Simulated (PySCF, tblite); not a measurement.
# C₂H₈Ge₂Si: geometry, infrared bands and NMR shifts

Wanted: the infrared bands and NMR shifts of C₂H₈Ge₂Si (`C=[C]1[SiH2][GeH2][GeH2]1`), by calculation.

Programs: tblite 0.8.0 and PySCF 2.14.0, with density-fitted response routines of our own. Each step states its level of theory. These are calculated values for one molecule in the gas phase, unless marked as measured. Atoms count from 0, in the outputs and in this text.

## (1) The starting structure

13 atoms, charge 0, multiplicity 1; geometry from: force field or distance geometry start.

Bonds of the start (Å): C0–C1 1.34, C1–Si2 1.86, Si2–Ge3 2.33, Ge3–Ge4 2.39, Ge4–C1 1.94, C0–H5 1.09, C0–H6 1.10, Si2–H7 1.48, Si2–H8 1.46, Ge3–H9 1.54, Ge3–H10 1.53, Ge4–H11 1.54, Ge4–H12 1.54.

## (2) Optimising the geometry with GFN2-xTB

The job: settings as JSON, then the geometry in Å.

```
{"job": {"kind": "relax", "xc": "GFN2-xTB", "basis": "xTB"}, "charge": 0, "multiplicity": 1}
C      2.126800     0.265300    -0.751700
C      0.956900     0.149400    -0.114200
Si     0.006000    -1.214600     0.722800
Ge    -1.836500    -0.446800    -0.472600
Ge    -0.496900     1.319400     0.415100
H      2.733300    -0.636800    -0.879600
H      2.450300     1.236300    -1.151000
H     -0.129900    -1.006800     2.181000
H      0.381700    -2.568500     0.338800
H     -3.201700    -0.685800     0.200700
H     -1.752000    -0.549300    -1.997600
H     -0.593100     2.604100    -0.437200
H     -0.649300     1.534800     1.927900
```

On the command line:

```sh
> OMP_NUM_THREADS=1 python probes_run.py task.json out
```

The driver reads the jobs from task.json and runs them one after another.

Output:

```text
step      E/eV     max force
  0    -376.32094    2.330
  1    -376.49838    1.626
  2    -376.73986    1.716
  3    -376.88722    1.340
  4    -377.06910    0.719
  5    -377.11642    0.515
  6    -377.17288    0.524
  7    -377.21023    0.527
  8    -377.24569    0.498
  9    -377.26632    0.381
 10    -377.28111    0.331
 11    -377.29420    0.367
 12    -377.30877    0.360
 13    -377.32327    0.292
 14    -377.33444    0.254
 15    -377.34262    0.240
 16    -377.34879    0.211
 17    -377.35475    0.189
 18    -377.36097    0.218
 19    -377.36743    0.223
 20    -377.37464    0.217
 21    -377.38244    0.261
 22    -377.38979    0.232
 23    -377.39577    0.161
 24    -377.39986    0.172
 25    -377.40380    0.208
 26    -377.40884    0.213
 27    -377.41316    0.151
 28    -377.41600    0.131
 29    -377.41858    0.142
 30    -377.42227    0.223
 31    -377.42710    0.264
 32    -377.43250    0.209
 33    -377.43741    0.182
 34    -377.44180    0.194
 35    -377.44659    0.220
 36    -377.45099    0.182
 37    -377.45389    0.125
 38    -377.45594    0.136
 39    -377.45818    0.173
 40    -377.46179    0.227
 41    -377.46714    0.289
 42    -377.47300    0.241
 43    -377.47747    0.141
 44    -377.47983    0.106
 45    -377.48155    0.119
 46    -377.48418    0.180
 47    -377.48822    0.252
 48    -377.49572    0.244
 49    -377.50240    0.229
 50    -377.51026    0.278
 51    -377.51679    0.225
 52    -377.52027    0.354
 53    -377.52392    0.124
 54    -377.52560    0.099
 55    -377.52734    0.086
 56    -377.52835    0.102
 57    -377.53197    0.153
 58    -377.53590    0.170
 59    -377.53886    0.174
 60    -377.53980    0.206
 61    -377.54139    0.120
 62    -377.54184    0.049
 63    -377.54236    0.047
 64    -377.54357    0.061
 65    -377.54405    0.057
 66    -377.54487    0.055
 67    -377.54542    0.100
 68    -377.54586    0.040
 69    -377.54623    0.095
 70    -377.54647    0.051
 71    -377.54665    0.038
 72    -377.54674    0.031
 73    -377.54688    0.020
 74    -377.54694    0.018
 75    -377.54699    0.018
 76    -377.54704    0.021
 77    -377.54713    0.022
 78    -377.54722    0.020
 79    -377.54729    0.014
 80    -377.54731    0.012
 81    -377.54733    0.012
 82    -377.54734    0.010
 83    -377.54737    0.013
 84    -377.54739    0.015
 85    -377.54742    0.011
 86    -377.54743    0.010
 87    -377.54744    0.010
 88    -377.54744    0.007
```

Relaxation path: (not every step is listed)

| step | energy from step 0 (eV) | largest force (eV/Å) |
| --- | --- | --- |
| 0 | 0.0000 | 2.3303 |
| 1 | -0.1774 | 1.6263 |
| 2 | -0.4189 | 1.7161 |
| 3 | -0.5663 | 1.3399 |
| 4 | -0.7482 | 0.7191 |
| 5 | -0.7955 | 0.5149 |
| 6 | -0.8519 | 0.5245 |
| 7 | -0.8893 | 0.5270 |
| 8 | -0.9248 | 0.4984 |
| 15 | -1.0217 | 0.2403 |
| 22 | -1.0688 | 0.2324 |
| 29 | -1.0976 | 0.1422 |
| 36 | -1.1300 | 0.1822 |
| 43 | -1.1565 | 0.1413 |
| 50 | -1.1893 | 0.2784 |
| 57 | -1.2110 | 0.1529 |
| 64 | -1.2226 | 0.0610 |
| 71 | -1.2257 | 0.0384 |
| 78 | -1.2263 | 0.0203 |
| 83 | -1.2264 | 0.0132 |
| 84 | -1.2264 | 0.0150 |
| 85 | -1.2265 | 0.0106 |
| 86 | -1.2265 | 0.0105 |
| 87 | -1.2265 | 0.0105 |
| 88 | -1.2265 | 0.0066 |

Distances of close pairs at the start and the end, largest changes first:

| bond | before (Å) | after (Å) | change (Å) |
| --- | --- | --- | --- |
| Si2–Ge4 | 2.602 | 3.114 | +0.512 |
| C1–Ge4 | 1.940 | 2.006 | +0.066 |
| Si2–Ge3 | 2.327 | 2.376 | +0.049 |
| C1–Si2 | 1.862 | 1.901 | +0.040 |
| Ge3–Ge4 | 2.388 | 2.420 | +0.032 |
| Ge4–H11 | 1.545 | 1.523 | -0.022 |
| Ge3–H9 | 1.541 | 1.520 | -0.021 |
| C0–H6 | 1.099 | 1.081 | -0.017 |

The next job starts from the end point, and lists it.

## (3) Harmonic vibrations with GFN2-xTB

The job: settings as JSON, then the geometry in Å.

```
{"job": {"kind": "ir", "xc": "GFN2-xTB", "basis": "xTB"}, "charge": 0, "multiplicity": 1}
C      2.198584     0.432701     0.084218
C      0.903642     0.157392     0.034825
Si     0.102878    -1.557798     0.210636
Ge    -2.019466    -0.525848    -0.060924
Ge    -0.616451     1.438768    -0.233889
H      2.957070    -0.324841     0.235815
H      2.567120     1.443261    -0.027077
H      0.309595    -2.177435     1.522748
H      0.467132    -2.495478    -0.855048
H     -3.057119    -0.423302     1.045491
H     -2.918678    -0.724848    -1.270461
H     -0.376138     2.219190    -1.519118
H     -0.522558     2.538724     0.815058
```

Output:

```text
mode    cm-1     km/mol
  1      30.5      0.02
  2     211.1      0.68
  3     225.2      6.33
  4     233.4     15.11
  5     233.6      9.71
  6     260.7      1.41
  7     269.2      0.14
  8     328.8     76.58
  9     378.9    119.23
 10     423.4     22.37
 11     444.8     30.44
 12     455.0      0.38
 13     536.7     20.44
 14     586.8     56.93
 15     612.9    247.12
 16     662.1    426.48
 17     662.4    158.96
 18     712.2    100.45
 19     764.5    243.70
 20     851.5    351.74
 21     860.9    214.03
 22     921.1     16.94
 23    1079.8      0.51
 24    1417.2      1.93
 25    1654.8     36.86
 26    1771.8    418.53
 27    1800.4    529.03
 28    1858.3     67.77
 29    1882.8   1165.97
 30    2216.4    212.82
 31    2220.1    463.62
 32    3025.8     60.48
 33    3047.6     32.86
```

The strongest bands and the atoms that carry them (share of the mass-weighted mode):

| cm⁻¹ | km/mol | atoms |
| --- | --- | --- |
| 613 | 247.1 | H11 22 %, H9 22 %, H10 21 %, H12 21 % |
| 662 | 426.5 | H8 30 %, H7 16 %, H5 12 %, H12 12 % |
| 764 | 243.7 | H7 38 %, H8 38 % |
| 852 | 351.7 | H11 47 %, H12 47 % |
| 1772 | 418.5 | H12 34 %, H11 33 %, H9 16 %, H10 16 % |
| 1800 | 529.0 | H9 34 %, H10 33 %, H12 16 %, H11 16 % |
| 1883 | 1166.0 | H10 36 %, H9 36 %, H11 14 %, H12 13 % |
| 2220 | 463.6 | H8 73 %, H7 22 % |

## (4) NMR shieldings: PBE0/pcSseg-1

The job, as its differences from that of step 3:

```diff
@@ -1,2 +1,2 @@
-{"job": {"kind": "ir", "xc": "GFN2-xTB", "basis": "xTB"}, "charge": 0, "multiplicity": 1}
+{"job": {"kind": "nmr", "xc": "PBE0", "basis": "pcSseg-1"}, "charge": 0, "multiplicity": 1}
 C      2.198584     0.432701     0.084218
```

Method: GIAO PBE0/pcSseg-1 NMR shielding, non-relativistic, gas phase.

Output:

```text
coarse grid: 51384 points
cycle   1  E = -4523.1881066991  dE = -9.908e-01  |g| = 1.188e+00  |ddm| = 3.604e+00
cycle   2  E = -4523.1379392138  dE =  5.017e-02  |g| = 1.184e+00  |ddm| = 1.205e+00
cycle   3  E = -4523.2753630639  dE = -1.374e-01  |g| = 1.489e-01  |ddm| = 8.855e-01
cycle   4  E = -4523.2793470054  dE = -3.984e-03  |g| = 6.725e-02  |ddm| = 2.169e-01
cycle   5  E = -4523.2804549138  dE = -1.108e-03  |g| = 1.706e-02  |ddm| = 7.274e-02
cycle   6  E = -4523.2805365131  dE = -8.160e-05  |g| = 3.279e-03  |ddm| = 2.010e-02
cycle   7  E = -4523.2805389350  dE = -2.422e-06  |g| = 9.299e-04  |ddm| = 3.633e-03
final grid: 103400 points
cycle   8  E = -4523.2805085610  dE = -3.473e-08  |g| = 1.124e-03  |ddm| = 3.529e-03
cycle   9  E = -4523.2805084880  dE =  7.297e-08  |g| = 1.441e-03  |ddm| = 2.840e-03
cycle  10  E = -4523.2805088454  dE = -3.574e-07  |g| = 9.476e-05  |ddm| = 1.331e-03
cycle  11  E = -4523.2805088480  dE = -2.608e-09  |g| = 2.538e-05  |ddm| = 1.663e-04
cycle  12  E = -4523.2805088482  dE = -1.673e-10  |g| = 3.763e-06  |ddm| = 2.304e-05
converged SCF energy = -4523.2805088482

GIAO shielding tensors (ppm)
atom      isotropic    diamagn.    paramagn.     s11        s22        s33       span
  0 C       30.178     250.797    -220.618    -88.925     32.150    147.310    236.234
  1 C       26.162     264.755    -238.593    -63.539      7.617    134.407    197.946
  2 Si     394.946     879.805    -484.860    305.962    405.570    473.304    167.342
  3 Ge    1665.226    2758.828   -1093.602   1592.982   1628.968   1773.728    180.747
  4 Ge    1504.923    2755.487   -1250.565   1346.757   1470.856   1697.155    350.399
  5 H       24.870      29.570      -4.700     20.986     23.810     29.814      8.828
  6 H       24.994      30.332      -5.338     20.869     23.548     30.565      9.696
  7 H       26.520      28.227      -1.708     22.742     24.697     32.119      9.377
  8 H       26.523      28.223      -1.700     22.747     24.697     32.124      9.377
  9 H       27.546      29.329      -1.784     21.237     22.035     39.366     18.129
 10 H       27.543      29.318      -1.775     21.223     22.032     39.374     18.151
 11 H       26.714      29.291      -2.577     20.730     21.554     37.856     17.127
 12 H       26.711      29.282      -2.571     20.715     21.552     37.865     17.150
```

Wall time 31 s (1 thread of Arm Neoverse V2, shared host); peak memory 0.86 GiB.

The references, computed at this level on geometries of the same kind, shield at (ppm): 1H TMS 31.72, 13C TMS 186.9, 29Si TMS 349.2, 73Ge GeMe4 1331. Their shielding less the atom's gives the shift. The references are single molecules in the gas phase. Atoms listed in one row are averaged.

| atoms | environment | σ (ppm) | δ (ppm) |
| --- | --- | --- | --- |
| C1 | fully substituted alkene carbon | 26.2 | 160.8 |
| C0 | terminal =CH2 carbon | 30.2 | 156.7 |
| H5 | hydrogen on a terminal =CH2 carbon | 24.87 | 6.85 |
| H6 | hydrogen on a terminal =CH2 carbon | 24.99 | 6.72 |
| H7, H8 | hydrogen on a silicon bonded to C, Ge, in a 4-membered ring | 26.52 | 5.20 |
| H11, H12 | hydrogen on a germanium bonded to C, Ge, in a 4-membered ring | 26.71 | 5.00 |
| H9, H10 | hydrogen on a germanium bonded to Ge, Si, in a 4-membered ring | 27.54 | 4.17 |
| Si2 | silicon bonded to C, Ge, 2 H, in a 4-membered ring | 394.9 | -45.8 |
| Ge4 | germanium bonded to C, Ge, 2 H, in a 4-membered ring | 1505 | -174 |
| Ge3 | germanium bonded to Ge, Si, 2 H, in a 4-membered ring | 1665 | -334 |

The run also stored atomic charges by several schemes (e):

| atoms | Mulliken | IAO | Hirshfeld | ESP fit |
| --- | --- | --- | --- | --- |
| C0 | -0.05 | -0.26 | -0.08 | -0.44 |
| C1 | -0.80 | -0.48 | -0.18 | -0.10 |
| Si2 | 0.67 | 0.49 | 0.25 | 0.34 |
| Ge3 | -0.29 | 0.06 | 0.14 | -0.10 |
| Ge4 | 0.32 | 0.33 | 0.21 | 0.13 |

Mayer bond orders: C0–C1 1.99, C1–Si2 0.85, Si2–Ge3 0.84, Ge3–Ge4 0.91, Ge4–C1 0.83.

Ring of atoms C1, Si2, Ge3, Ge4: NICS(0) 3.1, NICS(1) -0.7, NICS(1)zz 6.1 ppm (means of both faces).

Orbitals, density, ELF and potential are computed afterwards from the orbital file.

Frontier orbitals at PBE0/pcSseg-1, with the share of their density that lies nearest to each atom:

| orbital | energy (eV) | lies on |
| --- | --- | --- |
| HOMO | -7.48 | Ge3, Ge4 about 25 % each; C1 14 %; Si2 11 % |
| LUMO | -1.36 | C0, C1 about 19 % each; Si2 9 %; Ge3, Ge4 about 8 % each |

ELF in a plane through or near 7 of the atoms.

Ten even steps from ' ' (0.00) to '@' (1.00):
```
                                                        
                                                        
                                                        
                            ..                          
                        ::------::..                    
                      ..--::..::::--::..                
        ..**@@%%--    ::..==##**..++**==..              
        **@@@@@@%%    --::++++##..####==..              
        **@@@@@@@@==--##%%--....**##--::::::..          
          --####..++%%--==##==::++..****..--::..        
          ::**##++--##----##==::==::++**..--::..        
        **@@@@@@@@====##@@**::--%%**....::--..          
        ##@@@@@@@@....++--++****==@@%%++--..            
        ::##@@@@==    ::..==##==::####==::              
                      ..----::::::::::..                
                      ..::------..                      
                            ..                          
                                                        
                                                        
                                                        
```
The map spans 11.3 Å across and 10.1 Å up, centred on the molecule. Atoms in the plane (x, y in Å): C0 (-2.2, 0.0), C1 (-0.9, 0.0), Si2 (0.2, -1.6), Ge3 (2.1, -0.1), Ge4 (0.3, 1.6), H5 (-2.8, -1.0), H6 (-2.8, 0.9).

log10 of the density (e/Å³) in the same plane.

Ten even steps from '0' (-4.0) to '9' (1.8):
```
0000000000000000000000000000
0000000000011111100000000000
0000000000122222211000000000
0000000011233443332110000000
0000001112344555443221000000
0000112222345666544332110000
0001234443456899655433221000
0012345554456899665544332100
0012456766666666666655433210
0012446777787665679975543210
0012446787797665679975543210
0012456766666666666665433210
0012345655556898665544332100
0001334444455797655443221100
0000122222345565544332210000
0000001112344555433221100000
0000000001233343322110000000
0000000000112222211000000000
0000000000011111100000000000
0000000000000000000000000000
```
The map spans 11.3 Å across and 10.1 Å up, centred on the molecule. Atoms in the plane (x, y in Å): C0 (-2.2, 0.0), C1 (-0.9, 0.0), Si2 (0.2, -1.6), Ge3 (2.1, -0.1), Ge4 (0.3, 1.6), H5 (-2.8, -1.0), H6 (-2.8, 0.9).

On the surface of density 0.002 e/bohr³ the electrostatic potential runs from -0.49 V near C1 to 1.03 V near H8.

## (5) Results

| quantity | value |
| --- | --- |
| strongest single infrared mode (GFN2-xTB) | 1883 cm⁻¹, 1166 km/mol |
| zero-point energy (GFN2-xTB) | 46.7 kcal/mol |
| 13C shifts against TMS (PBE0/pcSseg-1) | 160.8, 156.7 ppm |
| 1H shifts against TMS (PBE0/pcSseg-1, means over atoms taken as alike) | 6.85, 6.72, 5.20, 5.00, 4.17 ppm |
| 29Si shifts against TMS (PBE0/pcSseg-1) | -45.8 ppm |
| 73Ge shifts against GeMe4 (PBE0/pcSseg-1) | -174, -334 ppm |
| surface potential, least and greatest | -0.49 V and 1.03 V |

The optimisation took 88 steps and gained 1.226 eV; among the close pairs (by a distance rule), Si2–Ge4 changed most, from 2.602 to 3.114 Å. No mode is imaginary among the 33: a minimum at this level. The strongest single mode, at 1883 cm⁻¹, moves mainly H10 and H9. GFN2-xTB is a fitted tight-binding method: band positions and strengths are rough. Its intensities can rank the bands wrongly. C1 (fully substituted alkene carbon) lies farthest downfield among carbon, at 160.8 ppm; an sp2 carbon of a C=C bond. At PBE0/pcSseg-1: Shielding is most anisotropic at Ge4 (span 350 ppm, paramagnetic term -1251 ppm). By nearest atom (PBE0/pcSseg-1), the HOMO sits on Ge3, Ge4 about 25 % each; C1 14 % and the LUMO on C0, C1 about 19 % each; Si2 9 %. Spin-orbit coupling is left out, which matters for shieldings and couplings at and beside the heavy atoms.
